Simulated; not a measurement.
# TiP: what a guessed cell relaxes into, part 2 of 3

Aim: relax a trial structure of TiP and see where it ends.

DFT PBE, scalar-relativistic, plane waves, PAW. Earlier steps stand in the parts before.

## 5. Relaxation on the finer mesh

The end of the coarse run is made exact in the group found at a tolerance of 0.06 Å and reduced to its primitive cell.

input.yaml reads:

```yaml
crystal:
  lattice:
    - [3.9831038141, 0.0, 0.0]
    - [-1.991551907, 3.4494690889, 0.0]
    - [0.0, 0.0, 5.494920484]
  atoms:
    - { symbol: Ti, position: [0.0, 0.0, 0.2748297814] }
    - { symbol: Ti, position: [0.0, 0.0, 0.7251702186] }
    - { symbol: P, position: [0.3333333333, 0.6666666667, 0.5] }
    - { symbol: P, position: [0.6666666667, 0.3333333333, 0.5] }
basis:
  ecutwfc: 420
kpoints:
  mp_grid: { grid: [12, 12, 8] }
hamiltonian:
  xc: pbe
scf:
  occupations: { method: gaussian, width: 0.1 }
output:
  forces: true
  stress: true
  eigenvalues: true
relax:
  adjacent_minimum: "off"
  f_tol: 0.01
  max_steps: 80
  cell: { stress_tol: 0.05 }
```

The run is started by

```bash
> dft run input.yaml --threads 1 --pin off --max-ram 2560MiB --backend cpu --events-out ev --progress --plain --runs-dir out
```

Standard output:

```text
Warning: RAYON_NUM_THREADS=1 ignored (pool sized by the plan → 1); use --threads N
[... 9 set-up lines as earlier in the session ...]
Crystal: 4 atoms, lattice volume = 75.498 Å³
Basis set: ecut = 420 eV, 1507 PW (Γ), exchange–correlation on 54×54×80 points (8 copies of the dense FFT grid, shifted against one another)
Bands: 21, of which v1, the nominal top of the filled ones, is band 17 counted from 1 (16 counted from 0)
[... 1 set-up line as earlier in the session ...]
Space group: P6/mmm (ITA 191), of the structure as read, at distance tolerance 4.2e-5 Å
k-points: 95 of 1152
[... 8 set-up lines as earlier in the session ...]
SCF iter   1: F=—  HF=-6510.908921 eV  |F-HF|=—  |Δ(HF+E_count)|=         —  Δρ=9.33e-3  dr2=1.49e-1  ethr=1.77e-3  ⟨swp⟩=6.3  Hψ=9854  notcnv=0
preconditioner: auto → Kerker (q_TF=auto, 2.389 Å⁻¹)  [metal: Δε(μ)=0.019 eV  Ē_g=6.043 eV  σ=0.100 eV  W_gap=0.11  n_scr=22 (ndim 8)  ℏωp=18.1 eV  f_vac=0.000  D(μ)=1.88/eV (n_scr^D=8)]
SCF iter   2: F=—  HF=-6510.890622 eV  |F-HF|=—  |Δ(HF+E_count)|=   1.83e-2  Δρ=5.45e-3  dr2=5.74e-2  ethr=4.37e-4  ⟨swp⟩=1.2  Hψ=2779  notcnv=0
SCF iter   3: F=—  HF=-6510.879469 eV  |F-HF|=—  |Δ(HF+E_count)|=   1.12e-2  Δρ=1.03e-3  dr2=1.70e-3  ethr=1.69e-4  ⟨swp⟩=2.0  Hψ=2684  notcnv=0  defer=1
SCF iter   4: F=—  HF=-6510.879198 eV  |F-HF|=—  |Δ(HF+E_count)|=   2.71e-4  Δρ=4.40e-4  dr2=2.95e-4  ethr=5.00e-6  ⟨swp⟩=2.1  Hψ=2716  notcnv=0  defer=3
SCF iter   5: F=—  HF=-6510.879154 eV  |F-HF|=—  |Δ(HF+E_count)|=   4.44e-5  Δρ=1.76e-4  dr2=4.90e-5  ethr=8.67e-7  ⟨swp⟩=2.0  Hψ=2380  notcnv=0  defer=3
SCF iter   6: F=—  HF=-6510.879140 eV  |F-HF|=—  |Δ(HF+E_count)|=   1.35e-5  Δρ=5.32e-5  dr2=3.19e-6  ethr=1.44e-7  ⟨swp⟩=2.0  Hψ=2437  notcnv=0  defer=3
SCF iter   7: F=—  HF=-6510.879141 eV  |F-HF|=—  |Δ(HF+E_count)|=   7.44e-7  Δρ=1.34e-5  dr2=1.40e-7  ethr=9.39e-9  ⟨swp⟩=2.0  Hψ=2650  notcnv=0  defer=3
SCF iter   8: F=-6510.879141 eV  HF=-6510.879141 eV  |F-HF|=2.18e-9  |Δ(HF+E_count)|=   7.32e-8  Δρ=3.63e-6  dr2=9.96e-9  ethr=2.94e-10  ⟨swp⟩=5.9  Hψ=8701  notcnv=0
SCF 1 converged in 8 iterations: F = -6510.879141 eV  dr2 = 9.96e-9
relax step   1: F+E_penalty+E_count = -6510.87914118 eV  Δ(F+E_penalty+E_count) = +0.000e0 eV  max|allowed force component| = 2.824e-2 eV/Å  Δτ_max = 0.0000 Å  P = +0.688 GPa  Ω = 75.498 Å³  (8 SCF iters, dr2 threshold 1.00e-7 eV, accepted)
Crystal: 4 atoms, lattice volume = 76.406 Å³
Basis set: ecut = 420 eV, 1519 PW (Γ), exchange–correlation on 54×54×80 points (8 copies of the dense FFT grid, shifted against one another)
[... 2 set-up lines as earlier in the session ...]
iter 1 solved again at ethr=5.00e-6 eV; its pass at ethr=3.10e-3 eV (dr2=1.70e-3 eV) is discarded
SCF iter   1: F=—  HF=-6510.880507 eV  |F-HF|=—  |Δ(HF+E_count)|=         —  Δρ=1.88e-3  dr2=1.64e-3  ethr=5.00e-6  ⟨swp⟩=2.0  Hψ=12713  notcnv=0
preconditioner: auto → Kerker (q_TF=auto, 2.384 Å⁻¹)  [metal: Δε(μ)=0.005 eV  Ē_g=6.124 eV  σ=0.100 eV  W_gap=0.03  n_scr=22 (ndim 8)  ℏωp=18.0 eV  f_vac=0.000  D(μ)=2.39/eV (n_scr^D=22)]
SCF iter   2: F=—  HF=-6510.880383 eV  |F-HF|=—  |Δ(HF+E_count)|=   1.24e-4  Δρ=9.68e-4  dr2=5.77e-4  ethr=4.81e-6  ⟨swp⟩=1.2  Hψ=2019  notcnv=0
SCF iter   3: F=—  HF=-6510.880336 eV  |F-HF|=—  |Δ(HF+E_count)|=   4.67e-5  Δρ=1.29e-4  dr2=1.63e-5  ethr=1.70e-6  ⟨swp⟩=2.0  Hψ=2387  notcnv=0
SCF iter   4: F=—  HF=-6510.880319 eV  |F-HF|=—  |Δ(HF+E_count)|=   1.79e-5  Δρ=4.96e-5  dr2=3.70e-6  ethr=4.81e-8  ⟨swp⟩=2.2  Hψ=3325  notcnv=0
SCF iter   5: F=—  HF=-6510.880318 eV  |F-HF|=—  |Δ(HF+E_count)|=   3.44e-7  Δρ=2.14e-5  dr2=7.15e-7  ethr=1.09e-8  ⟨swp⟩=2.0  Hψ=2391  notcnv=0
SCF iter   6: F=-6510.880318 eV  HF=-6510.880318 eV  |F-HF|=2.40e-8  |Δ(HF+E_count)|=   8.72e-8  Δρ=6.54e-6  dr2=6.08e-8  ethr=1.18e-9  ⟨swp⟩=5.6  Hψ=8366  notcnv=0
SCF 2 converged in 6 iterations: F = -6510.880318 eV  dr2 = 6.08e-8
relax step   2: F+E_penalty+E_count = -6510.88031814 eV  Δ(F+E_penalty+E_count) = -1.177e-3 eV  max|allowed force component| = 2.075e-2 eV/Å  Δτ_max = 0.0121 Å  P = +0.157 GPa  Ω = 76.406 Å³  energy of the carried Pulay correction = -1.229e-4 eV  (6 SCF iters, dr2 threshold 4.00e-7 eV, accepted)
Crystal: 4 atoms, lattice volume = 76.328 Å³
iter 1 solved again at ethr=5.32e-7 eV; its pass at ethr=3.10e-3 eV (dr2=1.81e-4 eV) is discarded
SCF iter   1: F=—  HF=-6510.881128 eV  |F-HF|=—  |Δ(HF+E_count)|=         —  Δρ=5.94e-4  dr2=1.88e-4  ethr=5.32e-7  ⟨swp⟩=3.1  Hψ=13002  notcnv=0
preconditioner: auto → Kerker (q_TF=auto, 2.384 Å⁻¹)  [metal: Δε(μ)=0.020 eV  Ē_g=6.112 eV  σ=0.100 eV  W_gap=0.11  n_scr=22 (ndim 8)  ℏωp=18.0 eV  f_vac=0.000  D(μ)=2.28/eV (n_scr^D=22)]
SCF iter   2: F=—  HF=-6510.881098 eV  |F-HF|=—  |Δ(HF+E_count)|=   2.94e-5  Δρ=3.17e-4  dr2=6.73e-5  ethr=5.32e-7  ⟨swp⟩=1.1  Hψ=2001  notcnv=0
SCF iter   3: F=—  HF=-6510.881094 eV  |F-HF|=—  |Δ(HF+E_count)|=   4.23e-6  Δρ=4.31e-5  dr2=1.66e-6  ethr=1.98e-7  ⟨swp⟩=2.0  Hψ=2356  notcnv=0
SCF iter   4: F=—  HF=-6510.881094 eV  |F-HF|=—  |Δ(HF+E_count)|=   2.13e-8  Δρ=1.73e-5  dr2=4.40e-7  ethr=4.88e-9  ⟨swp⟩=2.1  Hψ=3194  notcnv=0
iter 5 did not close the SCF: its close was put off for the readings that it lacked (scf_convergence_deferred on its scf_iter line)
SCF iter   5: F=-6510.881094 eV  HF=-6510.881094 eV  |F-HF|=4.27e-8  |Δ(HF+E_count)|=   1.48e-8  Δρ=7.39e-6  dr2=9.73e-8  ethr=1.29e-9  ⟨swp⟩=2.0  Hψ=2430  notcnv=0
SCF iter   6: F=-6510.881094 eV  HF=-6510.881094 eV  |F-HF|=2.80e-9  |Δ(HF+E_count)|=   7.94e-9  Δρ=2.29e-6  dr2=7.83e-9  ethr=2.86e-10  ⟨swp⟩=2.4  Hψ=6754  notcnv=0
the search or the solves at the SCF's close seem to have found levels that the self-consistency loop had missed (the run counts 1). By its estimate they hold under 1e-12 electrons; where the run keeps them, the occupations were computed again with them
SCF 3 converged in 6 iterations: F = -6510.881094 eV  dr2 = 7.83e-9
relax step   3: F+E_penalty+E_count = -6510.88109426 eV  Δ(F+E_penalty+E_count) = -7.761e-4 eV  max|allowed force component| = 7.091e-3 eV/Å  Δτ_max = 0.0035 Å  P = +0.051 GPa  Ω = 76.328 Å³  energy of the carried Pulay correction = -1.125e-4 eV  (6 SCF iters, dr2 threshold 4.00e-7 eV, accepted)
Crystal: 4 atoms, lattice volume = 76.362 Å³
iter 1 solved again at ethr=3.13e-8 eV; its pass at ethr=3.10e-3 eV (dr2=1.06e-5 eV) is discarded
SCF iter   1: F=—  HF=-6510.881201 eV  |F-HF|=—  |Δ(HF+E_count)|=         —  Δρ=1.54e-4  dr2=1.59e-5  ethr=3.13e-8  ⟨swp⟩=3.1  Hψ=13320  notcnv=0
preconditioner: auto → Kerker (q_TF=auto, 2.384 Å⁻¹)  [metal: Δε(μ)=0.018 eV  Ē_g=6.107 eV  σ=0.100 eV  W_gap=0.10  n_scr=22 (ndim 8)  ℏωp=18.0 eV  f_vac=0.000  D(μ)=2.31/eV (n_scr^D=22)]
SCF iter   2: F=—  HF=-6510.881185 eV  |F-HF|=—  |Δ(HF+E_count)|=   1.61e-5  Δρ=8.55e-5  dr2=5.20e-6  ethr=3.13e-8  ⟨swp⟩=1.5  Hψ=2146  notcnv=0
SCF iter   3: F=—  HF=-6510.881185 eV  |F-HF|=—  |Δ(HF+E_count)|=   3.03e-7  Δρ=1.55e-5  dr2=3.41e-7  ethr=1.53e-8  ⟨swp⟩=2.2  Hψ=2654  notcnv=0
SCF iter   4: F=—  HF=-6510.881185 eV  |F-HF|=—  |Δ(HF+E_count)|=   3.81e-9  Δρ=5.97e-6  dr2=6.38e-8  ethr=1.00e-9  ⟨swp⟩=2.0  Hψ=2381  notcnv=0
iter 5 did not close the SCF: its close was put off for the readings that it lacked (scf_convergence_deferred on its scf_iter line)
SCF iter   5: F=-6510.881185 eV  HF=-6510.881185 eV  |F-HF|=8.80e-9  |Δ(HF+E_count)|=   2.91e-9  Δρ=3.25e-6  dr2=1.43e-8  ethr=1.88e-10  ⟨swp⟩=2.1  Hψ=2692  notcnv=0
SCF iter   6: F=-6510.881185 eV  HF=-6510.881185 eV  |F-HF|=4.82e-11  |Δ(HF+E_count)|=   1.81e-9  Δρ=7.58e-7  dr2=5.22e-10  ethr=4.20e-11  ⟨swp⟩=2.3  Hψ=6564  notcnv=0
SCF 4 converged in 6 iterations: F = -6510.881185 eV  dr2 = 5.22e-10
relax step   4: F+E_penalty+E_count = -6510.88118456 eV  Δ(F+E_penalty+E_count) = -9.030e-5 eV  max|allowed force component| = 1.218e-2 eV/Å  Δτ_max = 0.0005 Å  P = -0.026 GPa  Ω = 76.362 Å³  energy of the carried Pulay correction = -1.171e-4 eV  (6 SCF iters, dr2 threshold 5.42e-8 eV, accepted)
Crystal: 4 atoms, lattice volume = 76.345 Å³
iter 1 solved again at ethr=2.28e-7 eV; its pass at ethr=3.10e-3 eV (dr2=7.77e-5 eV) is discarded
SCF iter   1: F=—  HF=-6510.881221 eV  |F-HF|=—  |Δ(HF+E_count)|=         —  Δρ=2.34e-4  dr2=7.69e-5  ethr=2.28e-7  ⟨swp⟩=1.3  Hψ=10469  notcnv=0
preconditioner: auto → Kerker (q_TF=auto, 2.384 Å⁻¹)  [metal: Δε(μ)=0.014 eV  Ē_g=6.111 eV  σ=0.100 eV  W_gap=0.08  n_scr=22 (ndim 8)  ℏωp=18.0 eV  f_vac=0.000  D(μ)=2.33/eV (n_scr^D=22)]
SCF iter   2: F=—  HF=-6510.881201 eV  |F-HF|=—  |Δ(HF+E_count)|=   1.96e-5  Δρ=1.14e-4  dr2=2.66e-5  ethr=2.26e-7  ⟨swp⟩=1.5  Hψ=2052  notcnv=0
SCF iter   3: F=—  HF=-6510.881194 eV  |F-HF|=—  |Δ(HF+E_count)|=   7.61e-6  Δρ=2.83e-5  dr2=1.76e-6  ethr=7.83e-8  ⟨swp⟩=2.0  Hψ=2398  notcnv=0
SCF iter   4: F=—  HF=-6510.881192 eV  |F-HF|=—  |Δ(HF+E_count)|=   1.90e-6  Δρ=1.28e-5  dr2=2.54e-7  ethr=5.17e-9  ⟨swp⟩=2.1  Hψ=2486  notcnv=0
SCF iter   5: F=—  HF=-6510.881192 eV  |F-HF|=—  |Δ(HF+E_count)|=   3.68e-8  Δρ=4.46e-6  dr2=2.97e-8  ethr=7.47e-10  ⟨swp⟩=2.0  Hψ=2620  notcnv=0
SCF iter   6: F=-6510.881192 eV  HF=-6510.881192 eV  |F-HF|=2.64e-11  |Δ(HF+E_count)|=   2.44e-9  Δρ=1.25e-6  dr2=1.92e-9  ethr=2.73e-11  ⟨swp⟩=4.5  Hψ=6631  notcnv=0
SCF 5 converged in 6 iterations: F = -6510.881192 eV  dr2 = 1.92e-9
relax step   5: F+E_penalty+E_count = -6510.88119186 eV  Δ(F+E_penalty+E_count) = -7.296e-6 eV  max|allowed force component| = 8.414e-3 eV/Å  Δτ_max = 0.0010 Å  P = +0.037 GPa  Ω = 76.345 Å³  energy of the carried Pulay correction = -1.148e-4 eV  (6 SCF iters, dr2 threshold 9.27e-9 eV, accepted)
Crystal: 4 atoms, lattice volume = 76.365 Å³
iter 1 solved again at ethr=3.28e-8 eV; its pass at ethr=3.10e-3 eV (dr2=1.12e-5 eV) is discarded
SCF iter   1: F=—  HF=-6510.881210 eV  |F-HF|=—  |Δ(HF+E_count)|=         —  Δρ=8.17e-5  dr2=1.07e-5  ethr=3.28e-8  ⟨swp⟩=1.7  Hψ=10735  notcnv=0
preconditioner: auto → Kerker (q_TF=auto, 2.384 Å⁻¹)  [metal: Δε(μ)=0.017 eV  Ē_g=6.108 eV  σ=0.100 eV  W_gap=0.10  n_scr=22 (ndim 8)  ℏωp=18.0 eV  f_vac=0.000  D(μ)=2.32/eV (n_scr^D=22)]
SCF iter   2: F=—  HF=-6510.881198 eV  |F-HF|=—  |Δ(HF+E_count)|=   1.19e-5  Δρ=4.03e-5  dr2=3.85e-6  ethr=3.16e-8  ⟨swp⟩=1.5  Hψ=2050  notcnv=0
SCF iter   3: F=—  HF=-6510.881194 eV  |F-HF|=—  |Δ(HF+E_count)|=   3.81e-6  Δρ=1.06e-5  dr2=2.45e-7  ethr=1.13e-8  ⟨swp⟩=2.0  Hψ=2434  notcnv=0
SCF iter   4: F=—  HF=-6510.881194 eV  |F-HF|=—  |Δ(HF+E_count)|=   5.36e-8  Δρ=4.86e-6  dr2=3.59e-8  ethr=7.21e-10  ⟨swp⟩=2.2  Hψ=2637  notcnv=0
iter 5 did not close the SCF: its close was put off for the readings that it lacked (scf_convergence_deferred on its scf_iter line)
SCF iter   5: F=-6510.881194 eV  HF=-6510.881194 eV  |F-HF|=1.46e-9  |Δ(HF+E_count)|=   5.41e-9  Δρ=1.61e-6  dr2=4.06e-9  ethr=1.06e-10  ⟨swp⟩=2.0  Hψ=2589  notcnv=0
SCF iter   6: F=-6510.881194 eV  HF=-6510.881194 eV  |F-HF|=2.36e-11  |Δ(HF+E_count)|=  3.18e-10  Δρ=4.64e-7  dr2=2.40e-10  ethr=1.19e-11  ⟨swp⟩=3.0  Hψ=6748  notcnv=0
SCF 6 converged in 6 iterations: F = -6510.881194 eV  dr2 = 2.40e-10
relax step   6: F+E_penalty+E_count = -6510.88119443 eV  Δ(F+E_penalty+E_count) = -2.570e-6 eV  max|allowed force component| = 4.958e-6 eV/Å  Δτ_max = 0.0003 Å  P = +0.000 GPa  Ω = 76.365 Å³  energy of the carried Pulay correction = -1.175e-4 eV  (6 SCF iters, dr2 threshold 6.47e-9 eV, accepted)
Initial wavefunctions: pseudopotential atomic-orbital guess (no wavefunctions were taken with the density)
iter 1 solved again at ethr=1.32e-7 eV; its pass at ethr=3.10e-3 eV (dr2=4.50e-5 eV) is discarded
SCF iter   1: F=—  HF=-6510.881279 eV  |F-HF|=—  |Δ(HF+E_count)|=         —  Δρ=9.05e-5  dr2=1.37e-7  ethr=1.32e-7  ⟨swp⟩=4.0  Hψ=16013  notcnv=0
preconditioner: auto → Kerker (q_TF=auto, 2.384 Å⁻¹)  [metal: Δε(μ)=0.017 eV  Ē_g=6.108 eV  σ=0.100 eV  W_gap=0.09  n_scr=22 (ndim 8)  ℏωp=18.0 eV  f_vac=0.000  D(μ)=2.32/eV (n_scr^D=22)]
SCF iter   2: F=—  HF=-6510.881301 eV  |F-HF|=—  |Δ(HF+E_count)|=   2.16e-5  Δρ=4.59e-5  dr2=3.50e-8  ethr=4.03e-10  ⟨swp⟩=2.4  Hψ=3308  notcnv=0
SCF iter   3: F=—  HF=-6510.881314 eV  |F-HF|=—  |Δ(HF+E_count)|=   1.32e-5  Δρ=4.67e-7  dr2=1.46e-10  ethr=1.03e-10  ⟨swp⟩=1.3  Hψ=2312  notcnv=0
iter 4 did not close the SCF: its close was put off for the readings that it lacked (scf_convergence_deferred on its scf_iter line)
SCF iter   4: F=-6510.881314 eV  HF=-6510.881314 eV  |F-HF|=1.09e-11  |Δ(HF+E_count)|=  4.54e-10  Δρ=1.89e-7  dr2=3.73e-11  ethr=1.00e-12  ⟨swp⟩=2.2  Hψ=3055  notcnv=0
iter 5 did not close the SCF: its close was put off for the readings that it lacked (scf_convergence_deferred on its scf_iter line)
SCF iter   5: F=-6510.881314 eV  HF=-6510.881314 eV  |F-HF|=0.00e0  |Δ(HF+E_count)|=  2.73e-12  Δρ=8.84e-8  dr2=1.22e-11  ethr=1.00e-12  ⟨swp⟩=1.0  Hψ=1995  notcnv=0
iter 6 did not close the SCF: its close was put off for the readings that it lacked (scf_convergence_deferred on its scf_iter line)
SCF iter   6: F=-6510.881314 eV  HF=-6510.881314 eV  |F-HF|=1.82e-12  |Δ(HF+E_count)|=  3.64e-12  Δρ=4.52e-8  dr2=2.45e-12  ethr=1.00e-12  ⟨swp⟩=1.0  Hψ=1995  notcnv=0
iter 7 did not close the SCF: its close was put off for the readings that it lacked (scf_convergence_deferred on its scf_iter line)
SCF iter   7: F=-6510.881314 eV  HF=-6510.881314 eV  |F-HF|=1.82e-12  |Δ(HF+E_count)|=    0.00e0  Δρ=1.09e-8  dr2=6.70e-14  ethr=1.00e-12  ⟨swp⟩=1.0  Hψ=1995  notcnv=0
SCF iter   8: F=-6510.881314 eV  HF=-6510.881314 eV  |F-HF|=9.09e-13  |Δ(HF+E_count)|=    0.00e0  Δρ=2.36e-9  dr2=6.00e-15  ethr=1.00e-12  ⟨swp⟩=2.0  Hψ=5162  notcnv=0
SCF 7 converged in 8 iterations: F = -6510.881314 eV  dr2 = 6.00e-15
relax step   7: F+E_penalty+E_count = -6510.88131372 eV  Δ(F+E_penalty+E_count) = -1.193e-4 eV  max|allowed force component| = 6.076e-5 eV/Å  Δτ_max = 0.0000 Å  P = +0.002 GPa  Ω = 76.365 Å³  stress off target by 3.20e-3 GPa  SCF on the basis re-selected at this cell (its energy is not comparable with the rows above)  (8 SCF iters)
basis re-selected at this cell: Δ(F+E_penalty+E_count) = -1.193e-4 eV, ΔP = +0.002 GPa vs the last step (what re-selecting the basis moved, of the pressure what is left beyond the Pulay correction that the steps carried, after the strain that the cell walked since its last selection, with what the two solves' SCF thresholds leave and, on support functions, any second-order correction that the steps lacked; it is no measure of the basis error at this ecutwfc). This SCF's stress stands 3.20e-3 GPa from its target on what of the cell is left free (relax.cell.stress_tol is 5.00e-2 GPa) and its largest allowed force component is 6.08e-5 eV/Å (relax.f_tol is 1.00e-2 eV/Å): within both
SCF converged after 8 iterations
Free energy (F): -6510.881314 eV
Harris-Foulkes:  -6510.881314 eV  (|F-HF|=9.09e-13)
Internal energy: -6510.869713 eV  (E = F + TS)
E sigma→0 (E₀):  -6510.875513 eV
Entropy (-TS):   -0.011601 eV (-2.900 meV/atom)
Fermi energy:    9.869164 eV
--- Per-component energies (eV) ---
  E_band       = -382.327487
  E_kinetic    = 694.689911
  E_local      = -2635.647698  (includes V_loc(G=0)·N_el)
  E_nonlocal   = 86.026931
  E_hartree    = 1100.588832
  E_xc         = -320.693828
  E_vxc        = -369.215915  (∫ρ·V_xc dr)
  E_paw        = -3235.518731  (= ΣΔE_a)
  E_vpaw       = -359.358637  (= ΣTr[D̂ρ^β])
  E_aug_tail   = 0.000256  (compensation charges beyond the density's cutoff)
  E_ewald      = -2200.315386
  E_smearing   = -0.011601  (= −TS)
  E_closure    = 0.000000  (closes the sum)
  Σ components = -6510.881314   (vs F -6510.881314, Δ=0.00e0)
--- Forces (eV/Å), atoms counted from 1 ---
  atom   1  Ti    -0.00000000     0.00000000     0.00006076
  atom   2  Ti     0.00000000    -0.00000000    -0.00006076
  atom   3  P      0.00000000     0.00000000    -0.00000000
  atom   4  P      0.00000000    -0.00000000     0.00000000
  max |Σ_I F_I| component: 2.96e-16 eV/Å
--- Stress (GPa, compression-positive) ---
        0.001158      -0.000000       0.000000
       -0.000000       0.001158      -0.000000
        0.000000      -0.000000       0.003195
  P = ⅓ Tr σ = 0.0018 GPa (0.018 kbar)
--- Band table (eV; the first three rows and the last of 95) ---
  k-point 0: bands = ["-47.2135", "-47.0782", "-23.7593", "-23.5715", "-23.5715", "-23.4550", "-23.4550", "-22.9115", "-5.1437", "3.7707", "3.7707", "3.7808", "4.7080", "6.7792", "6.7792", "8.0366", "8.6634", "9.8553", "9.8553", "11.5837", "12.2147"]
  k-point 1: bands = ["-47.2120", "-47.0797", "-23.7457", "-23.5701", "-23.5701", "-23.4565", "-23.4565", "-22.9264", "-5.1394", "3.7066", "3.7735", "3.7735", "4.7104", "6.7915", "6.7915", "8.2164", "8.7471", "9.8259", "9.8259", "11.5626", "12.0189"]
  k-point 2: bands = ["-47.2082", "-47.0836", "-23.7107", "-23.5666", "-23.5666", "-23.4601", "-23.4601", "-22.9648", "-5.1292", "3.5428", "3.7804", "3.7804", "4.7160", "6.8218", "6.8218", "8.6501", "8.9789", "9.7575", "9.7575", "11.5124", "11.7197"]
  k-point 94: bands = ["-47.2008", "-47.0881", "-23.6455", "-23.5840", "-23.5840", "-23.4810", "-23.4810", "-23.0240", "-2.4658", "-2.4658", "2.1227", "6.1913", "6.1913", "8.0478", "8.0478", "9.9010", "10.4082", "10.6168", "10.6168", "10.6958", "11.4748"]
--- Relaxed structure (6 steps of the walk, 6 accepted, 1 SCFs on fresh bases) ---
  F+E_penalty+E_count = -6510.88131372 eV   max|allowed force component| = 6.076e-5 eV/Å   (the final SCF, on the basis selected at the relaxed cell)
  cell:  # Å, volume = 76.3650 Å³
    - [3.9998899012531894, -2.8989065969204578e-11, 0.0]
    - [-1.9999449506014892, 3.464006266840586, 0.0]
    - [0.0, 0.0, 5.511474442376567]
  atoms:
    - { symbol: Ti, position: [-3.326584302146142e-35, -4.580008416489977e-36, 0.2764255673442002] }
    - { symbol: Ti, position: [-4.3557000346154773e-35, 9.087358613424031e-36, 0.7235744326557996] }
    - { symbol: P, position: [0.3333333333333332, 0.6666666666666666, 0.5] }
    - { symbol: P, position: [0.6666666666666666, 0.33333333333333326, 0.5] }
```

It took 54 s on 1 thread of Arm Neoverse V2, shared host; peak memory 0.42 GiB.

Step by step:

```
step  energy from step 1 (eV/cell)  largest force component (eV/Å)  pressure (GPa)  volume (Å³)
   1                        0.0000                          0.0282            0.69        75.50
   2                       -0.0012                          0.0207            0.16        76.41
   3                       -0.0020                          0.0071            0.05        76.33
   4                       -0.0020                          0.0122           -0.03        76.36
   5                       -0.0021                          0.0084            0.04        76.35
   6                       -0.0021                          0.0000            0.00        76.37
   7                       -0.0022                          0.0001            0.00        76.37
```

Step 1 is the start. Step 7 repeats the geometry before it on a plane-wave basis chosen anew for that cell, so its energy need not be comparable with the rows above.

|  | before | after | change |
| --- | --- | --- | --- |
| a (Å) | 3.983 | 4.000 | +0.4 % |
| b (Å) | 3.983 | 4.000 | +0.4 % |
| c (Å) | 5.495 | 5.511 | +0.3 % |
| volume (Å³/atom) | 18.87 | 19.09 | +1.1 % |
| shortest distance (Å) | 2.300 | 2.309 | +0.4 % |
| space group (0.01 Å) | P6/mmm | P6/mmm | same |

Forces and stress were held to the start's 24 operations: a distortion of lower symmetry was not tested.

## 6. The same system, input altered

input.yaml reads:

```yaml
crystal:
  lattice:
    - [3.9998899013, 0.0, 0.0]
    - [-1.9999449506, 3.4640062668, 0.0]
    - [0.0, 0.0, 5.5114744424]
  atoms:
    - { symbol: Ti, position: [0.0, 0.0, 0.2764255673] }
    - { symbol: Ti, position: [0.0, 0.0, 0.7235744327] }
    - { symbol: P, position: [0.3333333333, 0.6666666667, 0.5] }
    - { symbol: P, position: [0.6666666667, 0.3333333333, 0.5] }
basis:
  ecutwfc: 420
kpoints:
  mp_grid: { grid: [12, 12, 8] }
hamiltonian:
  xc: pbe
scf:
  occupations: { method: fixed }
  max_iter: 80
output:
  forces: true
  eigenvalues: true
  stress: true
```

The run is started by

```bash
> dft run input.yaml --threads 1 --pin off --max-ram 2560MiB --backend cpu --events-out ev --progress --plain --runs-dir out
```

Standard output, cut to the lines that bear on the results:

```text
Warning: RAYON_NUM_THREADS=1 ignored (pool sized by the plan → 1); use --threads N
[...]
[... 4 set-up lines as earlier in the session ...]
[...]
Crystal: 4 atoms, lattice volume = 76.365 Å³
Basis set: ecut = 420 eV, 1519 PW (Γ), exchange–correlation on 54×54×80 points (8 copies of the dense FFT grid, shifted against one another)
[...]
WARN: a fill by count may have filled part of one level: at k-index 92 the highest filled band, 10.608620 eV, and the lowest empty band, 10.608620 eV, stand 0.000e0 eV apart, within the solve's uncertainty, 3.162e-4 eV. If they are one level, whatever splits it, however little, can move [...]
SCF converged after 8 iterations
Free energy (F): -6510.427005 eV
[...]
E sigma→0 (E₀):  -6510.427005 eV
Fermi energy:    10.608620 eV
[...]
--- Forces (eV/Å), atoms counted from 1 ---
  atom   1  Ti     0.00000000     0.00000000     0.03279966
  atom   2  Ti    -0.00000000     0.00000000    -0.03279966
  atom   3  P     -0.00000000     0.00000000    -0.00000000
  atom   4  P      0.00000000     0.00000000     0.00000000
[...]
--- Stress (GPa, compression-positive) ---
        1.969600       0.000000       0.000000
        0.000000       1.969600      -0.000000
        0.000000      -0.000000      -1.834942
  P = ⅓ Tr σ = 0.7014 GPa (7.014 kbar)
--- Band table (eV; the first three rows and the last of 95) ---
[... band rows left out ...]
[...]
```

Run time: 8.9 s. Hardware: 1 thread of Arm Neoverse V2, shared host; peak memory 0.39 GiB.

[end of part 2 of 3]
